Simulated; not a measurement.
# MnS: one cell under several functionals

Aim: hold the geometry of MnS and change the functional (LDA, PBEsol, r²SCAN), with LAPW and PAW, to see how pressure and electronic structure move. Some runs scale the volume too.

Program: an electronic-structure code. Level of theory: DFT, scalar-relativistic, functionals as named in each step. These are calculated values, not measurements.

## 1. The starting structure

The structure is cubic, space group F-43m (No. 216). The conventional cell has a = 5.600 Å, b = 5.600 Å, c = 5.600 Å, α = 90.00°, β = 90.00°, γ = 90.00°. Mn (site symmetry -43m) is surrounded by 4 S at 2.42 Å. Around S (site symmetry -43m) lie 4 Mn at 2.42 Å.

Structure file:

```cif
data_structure
_symmetry_space_group_name_H-M 'P 1'
_symmetry_Int_Tables_number 1
_cell_length_a 3.9598
_cell_length_b 3.9598
_cell_length_c 3.9598
_cell_angle_alpha 60.000
_cell_angle_beta 60.000
_cell_angle_gamma 60.000
_cell_volume 43.90
loop_
_atom_site_label
_atom_site_type_symbol
_atom_site_fract_x
_atom_site_fract_y
_atom_site_fract_z
_atom_site_occupancy
Mn1 Mn 0.00000 0.00000 0.00000 1
S1 S 0.75000 0.75000 0.75000 1
```

Atoms are numbered in the order of the input: Mn1, S2.

## 2. LDA, LAPW

The input, input.yaml:

```yaml
crystal:
  lattice:
    - [0.0, 2.8, 2.8]
    - [2.8, 0.0, 2.8]
    - [2.8, 2.8, 0.0]
  atoms:
    - { symbol: Mn, position: [0.0, 0.0, 0.0], spin: 4.0 }
    - { symbol: S, position: [0.75, 0.75, 0.75] }
magnetization:
  spin_polarized: true
kpoints:
  mp_grid: { grid: [10, 10, 10] }
  band_path:
    path:
      - [0.0, 0.0, 0.0]
      - [-0.5, -0.5, 0.0]
      - [-0.375, -0.375, 0.25]
      - [-0.375, 0.0, 0.375]
      - [0.0, 0.0, 0.0]
      - [0.0, 0.0, 0.5]
      - [-0.5, -0.25, 0.25]
      - [-0.5, -0.5, 0.0]
    npoints: 5
scf:
  occupations: { method: fermi_dirac, width: 0.03 }
hamiltonian:
  xc: lda
  pseudopotentials: { kind: all_electron, lapw: { basis_error: 0.001 } }
output:
  forces: true
  stress: true
  eigenvalues: true
```

## 3. LDA, PAW

Edit input.yaml of step 2 so:

```diff
@@ -27,3 +27,3 @@
   xc: lda
-  pseudopotentials: { kind: all_electron, lapw: { basis_error: 0.001 } }
+  pseudopotentials: { kind: paw }
 output:
@@ -32 +32,2 @@
   eigenvalues: true
+  efg: { contact_densities: true }
```

## 4. PBEsol, LAPW

Edit input.yaml of step 3 so:

```diff
@@ -26,4 +26,4 @@
 hamiltonian:
-  xc: lda
-  pseudopotentials: { kind: paw }
+  xc: pbesol
+  pseudopotentials: { kind: all_electron, lapw: { basis_error: 0.001 } }
 output:
@@ -32,2 +32 @@
   eigenvalues: true
-  efg: { contact_densities: true }
```

## 5. PBEsol, PAW

Edit input.yaml of step 4 so:

```diff
@@ -27,3 +27,3 @@
   xc: pbesol
-  pseudopotentials: { kind: all_electron, lapw: { basis_error: 0.001 } }
+  pseudopotentials: { kind: paw }
 output:
@@ -32 +32,2 @@
   eigenvalues: true
+  efg: { contact_densities: true }
```

## 6. PBEsol, LAPW, volume × 0.96

The input, input.yaml:

```yaml
crystal:
  lattice:
    - [0.0, 2.7621575232, 2.7621575232]
    - [2.7621575232, 0.0, 2.7621575232]
    - [2.7621575232, 2.7621575232, 0.0]
  atoms:
    - { symbol: Mn, position: [0.0, 0.0, 0.0], spin: 4.0 }
    - { symbol: S, position: [0.75, 0.75, 0.75] }
magnetization:
  spin_polarized: true
kpoints:
  mp_grid: { grid: [10, 10, 10] }
scf:
  occupations: { method: fermi_dirac, width: 0.03 }
hamiltonian:
  xc: pbesol
  pseudopotentials: { kind: all_electron, lapw: { basis_error: 0.001 } }
output:
  forces: true
  stress: true
  eigenvalues: true
```

## 7. PBEsol, PAW, volume × 0.96

Edit input.yaml of step 6 so:

```diff
@@ -16,3 +16,3 @@
   xc: pbesol
-  pseudopotentials: { kind: all_electron, lapw: { basis_error: 0.001 } }
+  pseudopotentials: { kind: paw }
 output:
@@ -21 +21,2 @@
   eigenvalues: true
+  efg: { contact_densities: true }
```

## 8. r²SCAN, LAPW

The input, input.yaml:

```yaml
crystal:
  lattice:
    - [0.0, 2.8, 2.8]
    - [2.8, 0.0, 2.8]
    - [2.8, 2.8, 0.0]
  atoms:
    - { symbol: Mn, position: [0.0, 0.0, 0.0], spin: 4.0 }
    - { symbol: S, position: [0.75, 0.75, 0.75] }
magnetization:
  spin_polarized: true
kpoints:
  mp_grid: { grid: [10, 10, 10] }
  band_path:
    path:
      - [0.0, 0.0, 0.0]
      - [-0.5, -0.5, 0.0]
      - [-0.375, -0.375, 0.25]
      - [-0.375, 0.0, 0.375]
      - [0.0, 0.0, 0.0]
      - [0.0, 0.0, 0.5]
      - [-0.5, -0.25, 0.25]
      - [-0.5, -0.5, 0.0]
    npoints: 5
scf:
  occupations: { method: fermi_dirac, width: 0.03 }
hamiltonian:
  xc: r2scan
  pseudopotentials: { kind: all_electron, lapw: { basis_error: 0.001 } }
output:
  forces: true
  stress: true
  eigenvalues: true
```

## 9. r²SCAN, PAW

Edit input.yaml of step 8 so:

```diff
@@ -27,3 +27,3 @@
   xc: r2scan
-  pseudopotentials: { kind: all_electron, lapw: { basis_error: 0.001 } }
+  pseudopotentials: { kind: paw }
 output:
@@ -32 +32,2 @@
   eigenvalues: true
+  efg: { contact_densities: true }
```

(Steps that only read results are left out.)

What does the calculation give? Wanted: pressure, LDA; pressure, PBEsol; pressure, r²SCAN; pressure, PBEsol, LAPW, volume × 0.96; gap, LDA; gap, PBEsol; gap, r²SCAN.

As calculated:

| quantity | value |
| --- | --- |
| pressure, LDA (LAPW) | -5.73 GPa |
| pressure, PBEsol (LAPW) | -2.00 GPa |
| pressure, r²SCAN (LAPW) | 1.74 GPa |
| pressure, PBEsol, LAPW, volume × 0.96 | -0.76 GPa |
| gap, LDA | none |
| gap, PBEsol | none |
| gap, r²SCAN | 0.59 eV |

In words: LAPW pressures run LDA (-5.7 GPa) < PBEsol (-2.0 GPa) < r²SCAN (1.7 GPa); a lower pressure means a smaller equilibrium volume. Over the pairs set side by side here (LDA, PBEsol, PBEsol, r²SCAN), PAW stays within 0.02 GPa of LAPW. The magnetic state is the one reached from the start moments in this cell; it needn't be the ground state. With one magnetic atom in the cell only ferromagnetic order fits; the real order can differ.

Time and hardware: 8 timed runs behind this (inputs of 2 atoms) needed 8.4 to 51 s of wall time each (median 28 s), on one thread (processor not recorded). The program was a development build.
